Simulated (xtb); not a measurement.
# [GaCl4]− (SMILES [Cl][Ga-]([Cl])([Cl])[Cl]): levels of theory compared

We compute a comparison of 4 runs (GFN-FF, GFN0-xTB, GFN1-xTB, GFN2-xTB) of [GaCl4]−. 

The calculation is run with xtb 6.7.1.

## 1. The structure to begin with

[GaCl4]− has 5 atoms, charge -1, and is taken as a singlet. SMILES: `[Cl][Ga-]([Cl])([Cl])[Cl]`. The shape comes from GFN2-xTB, which is rough for such elements, and wasn't checked as a minimum.

Bond lengths: Cl1–Ga2 2.171 Å, Ga2–Cl3 2.171 Å, Ga2–Cl4 2.171 Å, Ga2–Cl5 2.171 Å. Angles: Cl1–Ga2–Cl3 109.5°, Cl1–Ga2–Cl4 109.4°, Cl1–Ga2–Cl5 109.5°, Cl3–Ga2–Cl4 109.5°, Cl3–Ga2–Cl5 109.5°, Cl4–Ga2–Cl5 109.5°.

## 2. Energy and gradient at GFN-FF (run 1)

The input, mol.xyz:

```xyz
5

Cl    -1.00722000    -0.08883000     1.92110000
Ga     0.00046000     0.00044000     0.00019000
Cl     1.68067000    -1.37447000    -0.00060000
Cl    -1.39055000    -0.55698000    -1.57078000
Cl     0.71663000     2.01984000    -0.34991000
```

Run with:

```
$ xtb --gfnff --chrg -1 --grad --parallel 1 -- mol.xyz > xtb.out 2> xtb.err
```

Output:

```text
* xtb version 6.7.1
[...]
         ::                     SUMMARY                     ::
         :::::::::::::::::::::::::::::::::::::::::::::::::::::
         :: total energy              -1.397341563925 Eh    ::
         :: gradient norm              0.000596160022 Eh/a0 ::
         ::.................................................::
         :: bond energy               -0.223383188310 Eh    ::
         :: angle energy               0.000000078384 Eh    ::
         :: torsion energy             0.000000000000 Eh    ::
         :: repulsion energy           0.017735173220 Eh    ::
         :: electrostat energy        -1.187150341987 Eh    ::
         :: dispersion energy         -0.004543285232 Eh    ::
         :: HB energy                  0.000000000000 Eh    ::
         :: XB energy                  0.000000000000 Eh    ::
         :: bonded atm energy          0.000000000000 Eh    ::
         :: external energy            0.000000000000 Eh    ::
         :: add. restraining           0.000000000000 Eh    ::
         :: total charge              -1.000000000000 e     ::
[...]
molecular dipole:
                 x           y           z       tot (Debye)
 q only:        0.000       0.000       0.000       0.000
           -------------------------------------------------
          | TOTAL ENERGY               -1.397341563925 Eh   |
          | GRADIENT NORM               0.000596160022 Eh/α |
           -------------------------------------------------
########################################################################
[WARNING] Runtime exception occurred
-1- gfnff_setup: Could not read topology file.
########################################################################
[...]
```

Standard error:

```text
normal termination of xtb
```

Wall time 0.043 s (1 thread of Intel Xeon Platinum 8259CL at 2.50GHz (Skylake/Cascade Lake), shared host).

## 3. Energy and gradient at GFN0-xTB (run 2)

The input, input.inp:

```
$chrg -1
$spin 0
$end
```

The input, coord:

```
$coord
     -1.903369947246     -0.167864371651      3.630352858019  cl
      0.000869274017      0.000831479495      0.000359047964  ga
      3.176006005875     -2.597371866514     -0.001133835675  cl
     -2.627758662598     -1.052539656894     -2.968344002040  cl
      1.354234432691      3.816944415564     -0.661234068268  cl
$end
```

Run with:

```
$ xtb coord -I input.inp --gfn 0 --grad > xtb.out
```

Output:

```text
* xtb version 6.7.1
[...]
          :  # basis functions                  50          :
[...]
          :  # electrons                        32          :
[...]
 Zeroth order Hamiltonian       ...        0 min,  0.001 sec ( 12.259%)
[...]
         ::                     SUMMARY                     ::
         :::::::::::::::::::::::::::::::::::::::::::::::::::::
         :: total energy             -19.966207457170 Eh    ::
         :: gradient norm              0.018586437935 Eh/a0 ::
         :: HOMO-LUMO gap              7.994647714349 eV    ::
         ::.................................................::
         :: H0 energy                -18.694859876388 Eh    ::
         :: repulsion energy           0.007801487355 Eh    ::
         :: electrostat energy        -1.276798998875 Eh    ::
         :: -> Gsolv                   0.000000000000 Eh    ::
         ::    -> Gsasa                0.000000000000 Eh    ::
         ::    -> Gshift               0.000000000000 Eh    ::
         :: dispersion energy         -0.002350069262 Eh    ::
         :: short-range corr.          0.000000000000 Eh    ::
         :: add. restraining           0.000000000000 Eh    ::
         :: total charge              -1.000000000000 e     ::
         :::::::::::::::::::::::::::::::::::::::::::::::::::::
[...]
        16        2.0000           -0.4429472             -12.0532 (HOMO)
        17                         -0.1491493              -4.0586 (LUMO)
[...]
     #   Z          covCN         q      C6AA      α(0)
     1  17 cl       0.790    -0.406   110.142    16.042
     2  31 ga       3.157     0.624   237.160    33.724
     3  17 cl       0.790    -0.406   110.143    16.042
     4  17 cl       0.790    -0.406   110.140    16.041
     5  17 cl       0.790    -0.406   110.145    16.042
[...]
     #   Z sym  total        # sym  WBO       # sym  WBO       # sym  WBO
 ---------------------------------------------------------------------------
     1  17 cl   0.703 --     2 ga   0.647
     2  31 ga   2.587 --     5 cl   0.647     3 cl   0.647     1 cl   0.647
                             4 cl   0.646
     3  17 cl   0.703 --     2 ga   0.647
     4  17 cl   0.703 --     2 ga   0.646
     5  17 cl   0.704 --     2 ga   0.647
 ---------------------------------------------------------------------------
[...]
          | TOTAL ENERGY              -19.966207457170 Eh   |
          | GRADIENT NORM               0.018586437935 Eh/α |
          | HOMO-LUMO GAP               7.994647714349 eV   |
           -------------------------------------------------
[...]
```

Standard error:

```text
normal termination of xtb
```

Wall time 0.042 s (1 thread of Intel Xeon Platinum 8259CL at 2.50GHz (Skylake/Cascade Lake), shared host).

Run 3 isn't shown in full; the table further down has it.

## 4. Energy and forces at GFN2-xTB (run 4)

The input, .CHRG:

```
-1
```

The input, .UHF:

```
0
```

The input, start.xyz:

```xyz
5
Cl4Ga
Cl    -1.00722000    -0.08883000     1.92110000
Ga     0.00046000     0.00044000     0.00019000
Cl     1.68067000    -1.37447000    -0.00060000
Cl    -1.39055000    -0.55698000    -1.57078000
Cl     0.71663000     2.01984000    -0.34991000
```

Run with:

```
$ xtb start.xyz --json --grad --gfn 2 | tee run.log
```

Output:

```text
* xtb version 6.7.1
[...]
          :  # basis functions                  50          :
[...]
          :  # electrons                        32          :
[...]
          :  Hamiltonian                  GFN2-xTB          :
[...]
          :  net charge                         -1          :
          :  unpaired electrons                  0          :
[...]
   *** convergence criteria satisfied after 13 iterations ***
[...]
         ::                     SUMMARY                     ::
         :::::::::::::::::::::::::::::::::::::::::::::::::::::
         :: total energy             -19.942107508326 Eh    ::
         :: gradient norm              0.000305809840 Eh/a0 ::
         :: HOMO-LUMO gap              6.277607464832 eV    ::
         ::.................................................::
         :: SCC energy               -19.950405111185 Eh    ::
         :: -> isotropic ES            0.106794843873 Eh    ::
         :: -> anisotropic ES         -0.009738231718 Eh    ::
         :: -> anisotropic XC         -0.006161426657 Eh    ::
         :: -> dispersion             -0.006834026291 Eh    ::
         :: repulsion energy           0.008297602859 Eh    ::
         :: add. restraining           0.000000000000 Eh    ::
         :: total charge              -1.000000000000 e     ::
         :::::::::::::::::::::::::::::::::::::::::::::::::::::
[...]
        16        2.0000           -0.2848786              -7.7519 (HOMO)
        17                         -0.0541808              -1.4743 (LUMO)
[...]
     #   Z          covCN         q      C6AA      α(0)
     1  17 Cl       0.790    -0.213   105.739    15.730
     2  31 Ga       3.157    -0.147   222.700    33.466
     3  17 Cl       0.790    -0.213   105.739    15.730
     4  17 Cl       0.790    -0.213   105.743    15.730
     5  17 Cl       0.790    -0.213   105.736    15.730
[...]
molecular dipole:
                 x           y           z       tot (Debye)
 q only:        0.001       0.001       0.000
   full:        0.001       0.001       0.001       0.005
molecular quadrupole (traceless):
[...]
          | TOTAL ENERGY              -19.942107508326 Eh   |
          | GRADIENT NORM               0.000305809840 Eh/α |
          | HOMO-LUMO GAP               6.277607464832 eV   |
           -------------------------------------------------
[...]
```

Standard error:

```text
normal termination of xtb
```

It took 0.055 s on 1 thread of Intel Xeon Platinum 8259CL at 2.50GHz (Skylake/Cascade Lake), shared host.

## 5. All runs side by side

```csv
run,level,energy (Eh),dispersion energy (kJ/mol),largest force (eV/Å),wall time
1,GFN-FF,-1.397342,-11.93,0.015,0.043 s
2,GFN0-xTB,-19.966207,-6.17,0.479,0.042 s
3,GFN1-xTB,-18.887105,-7.98,0.151,0.059 s
4,GFN2-xTB,-19.942108,-17.94,0.009,0.055 s
```

## 6. Outcome

| quantity | value |
| --- | --- |
| run 4: total energy | -19.94211 Eh |
| run 4: HOMO energy | -7.75 eV |
| run 4: LUMO energy | -1.47 eV |
| run 4: HOMO–LUMO gap | 6.28 eV |
| run 4: dispersion energy | -17.94 kJ/mol |
| run 4: largest force on an atom | 0.009 eV/Å |
| run 4: mean polarisability (D4 model) | 96.4 bohr³ |

What this shows: Among the like runs compared (one geometry, species and surroundings), the HOMO–LUMO gap runs from 6.28 eV (GFN2-xTB) to 7.99 eV (GFN0-xTB). All runs together took 0.2 s, the longest 0.059 s.
